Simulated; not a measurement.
# GdSBr: the cost of one run

Computed with an electronic-structure code (DFT PBE+U+D3(BJ), scalar-relativistic, plane waves, PAW, unless a step's input says otherwise).

### Step 1. The structure to begin with

Symmetry: P3m1, No. 156, trigonal system. The conventional cell has a = 3.972 Å, b = 3.972 Å, c = 32.000 Å, α = 90.00°, β = 90.00°, γ = 120.00°. Around Gd (site symmetry 3m) lie 3 S at 2.93 Å and 3 Br at 2.93 Å. Around S (site symmetry 3m) lie 3 Gd at 2.93 Å. Br (site symmetry 3m) is surrounded by 3 Gd at 2.93 Å.

Structure file:

```cif
data_structure
_symmetry_space_group_name_H-M 'P3m1'
_symmetry_Int_Tables_number 156
_cell_length_a 3.9716
_cell_length_b 3.9716
_cell_length_c 32.0000
_cell_angle_alpha 90.000
_cell_angle_beta 90.000
_cell_angle_gamma 120.000
_cell_volume 437.13
loop_
_atom_site_label
_atom_site_type_symbol
_atom_site_symmetry_multiplicity
_atom_site_Wyckoff_symbol
_atom_site_fract_x
_atom_site_fract_y
_atom_site_fract_z
_atom_site_occupancy
Gd1 Gd 1 a 0.00000 0.00000 0.50000 1
S1 S 1 b 0.33333 0.66667 0.55708 1
Br1 Br 1 b 0.33333 0.66667 0.44292 1
```

### Step 2. A first look at the start

The sheet is isolated along c: the input cuts the Coulomb interaction between periodic copies.

input.yaml

```yaml
crystal:
  lattice:
    - [3.97161072, 0.0, 0.0]
    - [-1.98580536, 3.4395157775, 0.0]
    - [0.0, 0.0, 32.0]
  atoms:
    - { symbol: Gd, position: [0.0, 0.0, 0.5], spin: 7.0 }
    - { symbol: S, position: [0.3333333333, 0.6666666667, 0.5570829491] }
    - { symbol: Br, position: [0.3333333333, 0.6666666667, 0.4429170509] }
  periodic: [true, true, false]
basis:
  ecutwfc: 420
kpoints:
  mp_grid: { grid: [6, 6, 1] }
hamiltonian:
  xc: pbe
  dispersion: d3bj
  hubbard: { sites: [{ species: Gd, l: f, u_eff: 6.0 }] }
scf:
  occupations: { method: gaussian, width: 0.1 }
output:
  forces: true
  stress: true
  eigenvalues: true
  hubbard: { sites: [{ species: Gd, l: f }] }
  populations: true
magnetization:
  spin_polarized: true
```

The run is started by

```
dft run input.yaml --threads 4 --pin off --max-ram 10240MiB --backend cpu --events-out ev --progress --plain --runs-dir out
```

Q: Estimate wall time and peak memory on 4 threads of Arm Neoverse V1, shared host.

About 9.1 s, with a peak of 0.85 GiB.
